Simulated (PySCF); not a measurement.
# BrH₅P₂Si₂: core binding energies at several levels of theory

Aim: compute the core binding energies of BrH₅P₂Si₂ (`Br[SiH]1P[SiH2]P1`) at several levels, and see how far they spread and what each costs.

Computed with PySCF 2.14.0, with density-fitted response routines of our own, on a single molecule in the gas phase. Atoms count from 0, in the outputs and in this text.

## (1) Starting geometry

10 atoms, charge 0, multiplicity 1; geometry from: GFN2-xTB. The atoms were then displaced at random by about 0.01 Å, so the start is not that level's minimum.

Bonds of the start (Å): Br0–Si1 2.24, Si1–P2 2.27, P2–Si3 2.32, Si3–P4 2.26, P4–Si1 2.26, Si1–H5 1.46, P2–H6 1.37, Si3–H7 1.46, Si3–H8 1.45, P4–H9 1.36.

## (2) Relaxing the molecule at PBE0-D3(BJ)/def2-SVP

What the job is given:

```
{"job": {"xc": "PBE0", "basis": "def2-SVP", "d3": "d3bj", "grid": 1, "shake": 0.01, "kind": "geom"}, "charge": 0, "multiplicity": 1}
Br    -0.133420    -3.137980     1.211470
Si    -0.171870    -1.414610    -0.211790
P     -1.670220     0.162550     0.445790
Si     0.252880     1.452830     0.577680
P      1.709730    -0.176990     0.016680
H     -0.397810    -2.002990    -1.523770
H     -1.985140     0.519940    -0.836630
H      0.452780     1.865340     1.959030
H      0.211100     2.562230    -0.353370
H      1.782410     0.148750    -1.306150
```

Command:

```console
$ OMP_NUM_THREADS=1 python probes_run.py task.json out
```

This one command runs all jobs of the session in turn.

Output:

```text
step   0  E = -3837.43061949  max force = 0.030134
step   1  E = -3837.43744823  max force = 0.006614
step   2  E = -3837.43794292  max force = 0.001409
step   3  E = -3837.43806826  max force = 0.001118
step   4  E = -3837.43817721  max force = 0.001782
step   5  E = -3837.43836307  max force = 0.001943
step   6  E = -3837.43859799  max force = 0.001869
step   7  E = -3837.43887405  max force = 0.001627
step   8  E = -3837.43918725  max force = 0.001509
step   9  E = -3837.43930317  max force = 0.000898
step  10  E = -3837.43938693  max force = 0.000878
step  11  E = -3837.43943488  max force = 0.000757
step  12  E = -3837.43949901  max force = 0.000860
step  13  E = -3837.43933399  max force = 0.002451
step  14  E = -3837.43942664  max force = 0.002262
step  15  E = -3837.43963196  max force = 0.001251
step  16  E = -3837.43950897  max force = 0.001031
step  17  E = -3837.43957896  max force = 0.000836
step  18  E = -3837.43960535  max force = 0.000411
step  19  E = -3837.43963140  max force = 0.000223
optimisation converged
```

Wall time 2.5 min (1 thread of Arm Neoverse V2, shared host); peak memory 0.51 GiB.

Step by step: (the energy doesn't fall at every step)

```
step  energy from step 0 (eV)  largest force component (eV/Å)
   0                   0.0000                          1.5496
   1                  -0.1858                          0.3401
   2                  -0.1993                          0.0725
   3                  -0.2027                          0.0575
   4                  -0.2057                          0.0916
   5                  -0.2107                          0.0999
   6                  -0.2171                          0.0961
   7                  -0.2246                          0.0837
   8                  -0.2331                          0.0776
   9                  -0.2363                          0.0462
  10                  -0.2386                          0.0451
  11                  -0.2399                          0.0389
  12                  -0.2416                          0.0442
  13                  -0.2371                          0.1260
  14                  -0.2397                          0.1163
  15                  -0.2452                          0.0643
  16                  -0.2419                          0.0530
  17                  -0.2438                          0.0430
  18                  -0.2445                          0.0211
  19                  -0.2452                          0.0115
```

Distances of close pairs at the start and the end, largest changes first:

```
  bond  before (Å)  after (Å)  change (Å)
 P4–H9       1.364      1.436      +0.072
 P2–H6       1.368      1.437      +0.069
Si3–H8       1.449      1.493      +0.044
Si3–P4       2.257      2.294      +0.037
Si1–H5       1.456      1.492      +0.036
Si3–H7       1.455      1.490      +0.035
P2–Si3       2.320      2.293      -0.027
Si1–P4       2.264      2.273      +0.009
```

The next job starts from the end point, and lists it.

```
                         at the end point                value
  point group (found at 0.08 Å tolerance)                   Cs
rotational constants (GHz, main isotopes)  1.836, 0.860, 0.718
                        dipole moment (D)                 2.05
```

## (3) Core holes by ΔSCF: SCAN, X2C

What the job is given:

```
{"job": {"kind": "xps"}, "charge": 0, "multiplicity": 1}
Br    -0.532202    -3.580534     1.068459
Si    -0.538354    -1.984888    -0.489529
P     -2.094197    -0.459400     0.159527
Si    -0.142358     0.351300     1.048562
P      1.384934    -0.806523    -0.211200
H     -0.743821    -2.624075    -1.821702
H     -1.848492     0.293545    -1.038952
H     -0.031019    -0.061105     2.476324
H     -0.005077     1.833883     0.935597
H      1.043276     0.002152    -1.348116
```

Method: delta-SCF UKS SCAN, pcX-2 on the ionised atom, pcseg-1 elsewhere, spin-free X2C.

Output:

```text
ground state, core basis on atom 1 (Si), 166 functions
  cycle   1  E = -3866.04313680  |g| = 3.18e-01
  cycle   2  E = -3866.01310107  |g| = 4.42e-01
  cycle   3  E = -3866.07574328  |g| = 6.79e-02
  cycle   4  E = -3866.07703037  |g| = 3.20e-02
  cycle   5  E = -3866.07738856  |g| = 8.23e-03
  cycle   6  E = -3866.07741781  |g| = 1.94e-03
  cycle   7  E = -3866.07741688  |g| = 6.68e-04
  cycle   8  E = -3866.07742135  |g| = 2.22e-04
  E(ground) = -3866.28927964 Eh
hole in Si 1s of atom 1
  cycle   1  E = -3797.09090750  |g| = 4.35e+00
  cycle   2  E = -3796.13006426  |g| = 2.60e+00
  cycle   3  E = -3796.46128451  |g| = 1.43e+00
  cycle   4  E = -3797.96768806  |g| = 5.52e-01
  cycle   5  E = -3798.17586144  |g| = 8.46e-02
  cycle   6  E = -3798.17790277  |g| = 3.56e-02
  cycle   7  E = -3798.17875547  |g| = 1.41e-02
  cycle   8  E = -3798.17890538  |g| = 2.89e-03
  cycle   9  E = -3798.17891289  |g| = 1.47e-03
  cycle  10  E = -3798.17891285  |g| = 6.15e-04
  cycle  11  E = -3798.17891586  |g| = 2.73e-04
  E(ion) = -3798.39625515 Eh   <S^2> = 0.7532   hole on atom = 1.000   binding energy = 1847.463 eV
hole in Si 2p of atom 1
  cycle   1  E = -3861.75223514  |g| = 1.25e+00
  cycle   2  E = -3860.80163781  |g| = 1.66e+00
  cycle   3  E = -3861.90352809  |g| = 5.16e-01
  cycle   4  E = -3862.08391468  |g| = 1.72e-01
  cycle   5  E = -3862.10388811  |g| = 2.99e-02
  cycle   6  E = -3862.10441070  |g| = 1.44e-02
  cycle   7  E = -3862.10456154  |g| = 2.97e-03
  cycle   8  E = -3862.10456918  |g| = 7.03e-04
  cycle   9  E = -3862.10456920  |g| = 4.57e-04
  E(ion) = -3862.32510638 Eh   <S^2> = 0.7527   hole on atom = 1.003   binding energy = 107.871 eV
  2p3/2 = 107.616 eV   2p1/2 = 108.242 eV
ground state, core basis on atom 2 (P), 166 functions
  cycle   1  E = -3866.09515797  |g| = 3.40e-01
  cycle   2  E = -3866.09450032  |g| = 5.76e-02
  cycle   3  E = -3866.09275063  |g| = 9.26e-02
  cycle   4  E = -3866.09573121  |g| = 6.28e-03
  cycle   5  E = -3866.09573890  |g| = 3.23e-03
  cycle   6  E = -3866.09574580  |g| = 2.80e-04
  E(ground) = -3866.31818019 Eh
hole in P 1s of atom 2
  cycle   1  E = -3785.92858252  |g| = 4.72e+00
  cycle   2  E = -3783.39852870  |g| = 2.84e+00
  cycle   3  E = -3777.32399072  |g| = 2.59e+00
  cycle   4  E = -3786.83168170  |g| = 5.73e-01
  cycle   5  E = -3786.68389977  |g| = 7.39e-01
  cycle   6  E = -3787.09723978  |g| = 9.41e-02
  cycle   7  E = -3787.09781490  |g| = 8.73e-02
  cycle   8  E = -3787.10288545  |g| = 1.23e-02
  cycle   9  E = -3787.10296916  |g| = 4.22e-03
  cycle  10  E = -3787.10297890  |g| = 1.51e-03
  cycle  11  E = -3787.10298093  |g| = 3.90e-04
  E(ion) = -3787.32502200 Eh   <S^2> = 0.7520   hole on atom = 1.000   binding energy = 2149.513 eV
hole in P 2p of atom 2
  cycle   1  E = -3860.66578868  |g| = 1.39e+00
  cycle   2  E = -3858.28872965  |g| = 2.05e+00
  cycle   3  E = -3860.65734966  |g| = 7.00e-01
  cycle   4  E = -3861.05799796  |g| = 1.74e-01
  cycle   5  E = -3861.06566586  |g| = 1.25e-01
  cycle   6  E = -3861.07741865  |g| = 2.82e-02
  cycle   7  E = -3861.07795766  |g| = 1.07e-02
  cycle   8  E = -3861.07802510  |g| = 4.97e-03
  cycle   9  E = -3861.07804341  |g| = 1.35e-03
  cycle  10  E = -3861.07804377  |g| = 6.58e-04
  cycle  11  E = -3861.07804475  |g| = 3.33e-04
  E(ion) = -3861.31094729 Eh   <S^2> = 0.7542   hole on atom = 1.002   binding energy = 136.254 eV
  2p3/2 = 136.003 eV   2p1/2 = 136.892 eV
ground state, core basis on atom 3 (Si), 166 functions
  cycle   1  E = -3866.07549736  |g| = 2.88e-01
  cycle   2  E = -3866.07483760  |g| = 5.98e-02
  cycle   3  E = -3866.07336340  |g| = 8.15e-02
  cycle   4  E = -3866.07607791  |g| = 9.81e-03
  cycle   5  E = -3866.07610535  |g| = 2.83e-03
  cycle   6  E = -3866.07611082  |g| = 2.36e-04
  E(ground) = -3866.28649978 Eh
hole in Si 1s of atom 3
  cycle   1  E = -3797.11690551  |g| = 4.35e+00
  cycle   2  E = -3796.57380162  |g| = 2.39e+00
  cycle   3  E = -3797.07090693  |g| = 1.16e+00
  cycle   4  E = -3798.04734904  |g| = 4.49e-01
  cycle   5  E = -3798.19452548  |g| = 9.95e-02
  cycle   6  E = -3798.19808492  |g| = 6.71e-02
  cycle   7  E = -3798.20134536  |g| = 1.77e-02
  cycle   8  E = -3798.20153776  |g| = 5.07e-03
  cycle   9  E = -3798.20155486  |g| = 1.94e-03
  cycle  10  E = -3798.20156033  |g| = 5.16e-04
  cycle  11  E = -3798.20156171  |g| = 2.91e-04
  E(ion) = -3798.41980631 Eh   <S^2> = 0.7532   hole on atom = 1.000   binding energy = 1846.747 eV
hole in Si 2p of atom 3
  cycle   1  E = -3861.77813788  |g| = 1.24e+00
  cycle   2  E = -3861.20250486  |g| = 1.39e+00
  cycle   3  E = -3861.98593644  |g| = 4.12e-01
  cycle   4  E = -3862.11073526  |g| = 1.37e-01
  cycle   5  E = -3862.12416939  |g| = 4.24e-02
  cycle   6  E = -3862.12537627  |g| = 1.51e-02
  cycle   7  E = -3862.12552439  |g| = 4.00e-03
  cycle   8  E = -3862.12553704  |g| = 1.50e-03
  cycle   9  E = -3862.12553668  |g| = 3.81e-04
  E(ion) = -3862.34713732 Eh   <S^2> = 0.7522   hole on atom = 1.003   binding energy = 107.196 eV
  2p3/2 = 107.005 eV   2p1/2 = 107.629 eV
```

Wall time 30 s (1 thread of Arm Neoverse V2, shared host); peak memory 0.55 GiB.

The holes in one table. −ε is the ground-state orbital energy:

```
       hole  stands for                                         environment  ΔSCF (eV; 2p as the shell's mean)  −ε (eV)   ⟨S²⟩
Si1s on Si1         Si1  silicon bonded to Br, 2 P, H, in a 4-membered ring                            1847.46   1795.0  0.753
Si2p on Si1         Si1  silicon bonded to Br, 2 P, H, in a 4-membered ring                             107.82     97.7  0.753
  P1s on P2      P2, P4  phosphorus bonded to 2 Si, H, in a 4-membered ring                            2149.51   2092.9  0.752
  P2p on P2      P2, P4  phosphorus bonded to 2 Si, H, in a 4-membered ring                             136.30    125.9  0.754
Si1s on Si3         Si3    silicon bonded to 2 P, 2 H, in a 4-membered ring                            1846.75   1794.3  0.753
Si2p on Si3         Si3    silicon bonded to 2 P, 2 H, in a 4-membered ring                             107.21     97.0  0.752
```

Each hole run stands for the others of its class of like atoms.

With the spin-orbit splitting: Si1 2p3/2 107.62, 2p1/2 108.24 eV; P2 2p3/2 136.00, 2p1/2 136.89 eV; Si3 2p3/2 107.00, 2p1/2 107.63 eV. The table gives each 2p level as the mean over the whole 2p shell (two parts 2p3/2, one part 2p1/2), which differs a little from the single hole in the log.

## (4) Core holes by ΔSCF: B3LYP, X2C

Same as in step 3 but for these lines:

```diff
@@ -1,2 +1,2 @@
-{"job": {"kind": "xps"}, "charge": 0, "multiplicity": 1}
+{"job": {"kind": "xps", "xc": "B3LYP"}, "charge": 0, "multiplicity": 1}
 Br    -0.532202    -3.580534     1.068459
```

With the program's defaults for keys left out, this is: delta-SCF UKS B3LYP, pcX-2 on the ionised atom, pcseg-1 elsewhere, spin-free X2C.

Output:

```text
ground state, core basis on atom 1 (Si), 166 functions
  cycle   1  E = -3866.12133110  |g| = 2.97e-01
  cycle   2  E = -3866.10278805  |g| = 3.88e-01
  cycle   3  E = -3866.14999939  |g| = 4.18e-02
  cycle   4  E = -3866.15048809  |g| = 2.02e-02
  cycle   5  E = -3866.15063321  |g| = 3.56e-03
  cycle   6  E = -3866.15063913  |g| = 7.89e-04
  cycle   7  E = -3866.15063917  |g| = 2.29e-04
  E(ground) = -3866.15456922 Eh
hole in Si 1s of atom 1
  cycle   1  E = -3797.20214583  |g| = 4.39e+00
  cycle   2  E = -3796.65513785  |g| = 2.45e+00
  cycle   3  E = -3797.14672487  |g| = 1.24e+00
  cycle   4  E = -3798.16040913  |g| = 4.79e-01
  cycle   5  E = -3798.31178501  |g| = 5.73e-02
  cycle   6  E = -3798.31263600  |g| = 2.24e-02
  cycle   7  E = -3798.31298441  |g| = 6.06e-03
  cycle   8  E = -3798.31301524  |g| = 6.07e-04
  cycle   9  E = -3798.31301445  |g| = 3.00e-04
  E(ion) = -3798.31693636 Eh   <S^2> = 0.7523   hole on atom = 1.000   binding energy = 1845.956 eV
hole in Si 2p of atom 1
  cycle   1  E = -3861.83368947  |g| = 1.24e+00
  cycle   2  E = -3861.20620984  |g| = 1.49e+00
  cycle   3  E = -3862.07079209  |g| = 4.11e-01
  cycle   4  E = -3862.18276466  |g| = 1.22e-01
  cycle   5  E = -3862.19234462  |g| = 2.00e-02
  cycle   6  E = -3862.19260558  |g| = 4.97e-03
  cycle   7  E = -3862.19262383  |g| = 9.75e-04
  cycle   8  E = -3862.19262475  |g| = 3.94e-04
  E(ion) = -3862.19650594 Eh   <S^2> = 0.7533   hole on atom = 1.002   binding energy = 107.704 eV
  2p3/2 = 107.445 eV   2p1/2 = 108.066 eV
ground state, core basis on atom 2 (P), 166 functions
  cycle   1  E = -3866.17783751  |g| = 1.91e-01
  cycle   2  E = -3866.17789414  |g| = 3.30e-02
  cycle   3  E = -3866.17785372  |g| = 2.53e-02
  cycle   4  E = -3866.17801599  |g| = 7.14e-03
  cycle   5  E = -3866.17803215  |g| = 7.15e-04
  cycle   6  E = -3866.17803572  |g| = 1.18e-04
  E(ground) = -3866.18135113 Eh
hole in P 1s of atom 2
  cycle   1  E = -3786.08382280  |g| = 4.76e+00
  cycle   2  E = -3785.48844365  |g| = 2.47e+00
  cycle   3  E = -3785.65855259  |g| = 1.43e+00
  cycle   4  E = -3787.12991316  |g| = 3.96e-01
  cycle   5  E = -3787.22504118  |g| = 1.83e-01
  cycle   6  E = -3787.24969622  |g| = 5.48e-02
  cycle   7  E = -3787.25159670  |g| = 1.43e-02
  cycle   8  E = -3787.25172670  |g| = 4.99e-03
  cycle   9  E = -3787.25174496  |g| = 1.06e-03
  cycle  10  E = -3787.25174650  |g| = 4.72e-04
  E(ion) = -3787.25493280 Eh   <S^2> = 0.7519   hole on atom = 1.000   binding energy = 2147.697 eV
hole in P 2p of atom 2
  cycle   1  E = -3860.77532891  |g| = 1.38e+00
  cycle   2  E = -3860.43735623  |g| = 1.33e+00
  cycle   3  E = -3861.09086731  |g| = 3.35e-01
  cycle   4  E = -3861.16682909  |g| = 1.29e-01
  cycle   5  E = -3861.17827894  |g| = 4.52e-02
  cycle   6  E = -3861.17965073  |g| = 6.63e-03
  cycle   7  E = -3861.17967350  |g| = 2.81e-03
  cycle   8  E = -3861.17968012  |g| = 7.25e-04
  cycle   9  E = -3861.17968158  |g| = 1.75e-04
  E(ion) = -3861.18290701 Eh   <S^2> = 0.7528   hole on atom = 1.002   binding energy = 136.015 eV
  2p3/2 = 135.766 eV   2p1/2 = 136.650 eV
ground state, core basis on atom 3 (Si), 166 functions
  cycle   1  E = -3866.14907235  |g| = 1.62e-01
  cycle   2  E = -3866.14911267  |g| = 3.26e-02
  cycle   3  E = -3866.14910158  |g| = 2.37e-02
  cycle   4  E = -3866.14923808  |g| = 5.47e-03
  cycle   5  E = -3866.14924708  |g| = 2.80e-04
  E(ground) = -3866.15245330 Eh
hole in Si 1s of atom 3
  cycle   1  E = -3797.23035661  |g| = 4.39e+00
  cycle   2  E = -3797.12784590  |g| = 2.22e+00
  cycle   3  E = -3797.67715345  |g| = 9.42e-01
  cycle   4  E = -3798.23506242  |g| = 3.72e-01
  cycle   5  E = -3798.33536603  |g| = 4.59e-02
  cycle   6  E = -3798.33604143  |g| = 2.77e-02
  cycle   7  E = -3798.33657069  |g| = 6.85e-03
  cycle   8  E = -3798.33660174  |g| = 1.35e-03
  cycle   9  E = -3798.33660346  |g| = 4.07e-04
  E(ion) = -3798.33982310 Eh   <S^2> = 0.7523   hole on atom = 1.000   binding energy = 1845.276 eV
hole in Si 2p of atom 3
  cycle   1  E = -3861.86119649  |g| = 1.24e+00
  cycle   2  E = -3861.56126544  |g| = 1.23e+00
  cycle   3  E = -3862.14345683  |g| = 3.00e-01
  cycle   4  E = -3862.20811573  |g| = 9.21e-02
  cycle   5  E = -3862.21419920  |g| = 2.07e-02
  cycle   6  E = -3862.21448147  |g| = 5.61e-03
  cycle   7  E = -3862.21450351  |g| = 1.25e-03
  cycle   8  E = -3862.21450460  |g| = 5.57e-04
  cycle   9  E = -3862.21450493  |g| = 1.54e-04
  E(ion) = -3862.21769408 Eh   <S^2> = 0.7525   hole on atom = 1.002   binding energy = 107.070 eV
  2p3/2 = 106.887 eV   2p1/2 = 107.507 eV
```

Wall time 51 s (1 thread of Arm Neoverse V2, shared host); peak memory 0.69 GiB.

Binding energies by hole, beside the orbital energy of the ground state; the difference holds orbital relaxation and, for a density functional, its self-interaction error:

```
       hole  stands for                                         environment  ΔSCF (eV; 2p as the shell's mean)  −ε (eV)   ⟨S²⟩
Si1s on Si1         Si1  silicon bonded to Br, 2 P, H, in a 4-membered ring                            1845.96   1804.5  0.752
Si2p on Si1         Si1  silicon bonded to Br, 2 P, H, in a 4-membered ring                             107.65    100.3  0.753
  P1s on P2      P2, P4  phosphorus bonded to 2 Si, H, in a 4-membered ring                            2147.70   2102.4  0.752
  P2p on P2      P2, P4  phosphorus bonded to 2 Si, H, in a 4-membered ring                             136.06    128.1  0.753
Si1s on Si3         Si3    silicon bonded to 2 P, 2 H, in a 4-membered ring                            1845.28   1803.7  0.752
Si2p on Si3         Si3    silicon bonded to 2 P, 2 H, in a 4-membered ring                             107.09     99.6  0.752
```

Each hole run stands for the others of its class of like atoms.

With the spin-orbit splitting: Si1 2p3/2 107.44, 2p1/2 108.07 eV; P2 2p3/2 135.77, 2p1/2 136.65 eV; Si3 2p3/2 106.89, 2p1/2 107.51 eV. The table gives each 2p level as the mean over the whole 2p shell (two parts 2p3/2, one part 2p1/2), which differs a little from the single hole in the log.

[end of part 1 of 4]
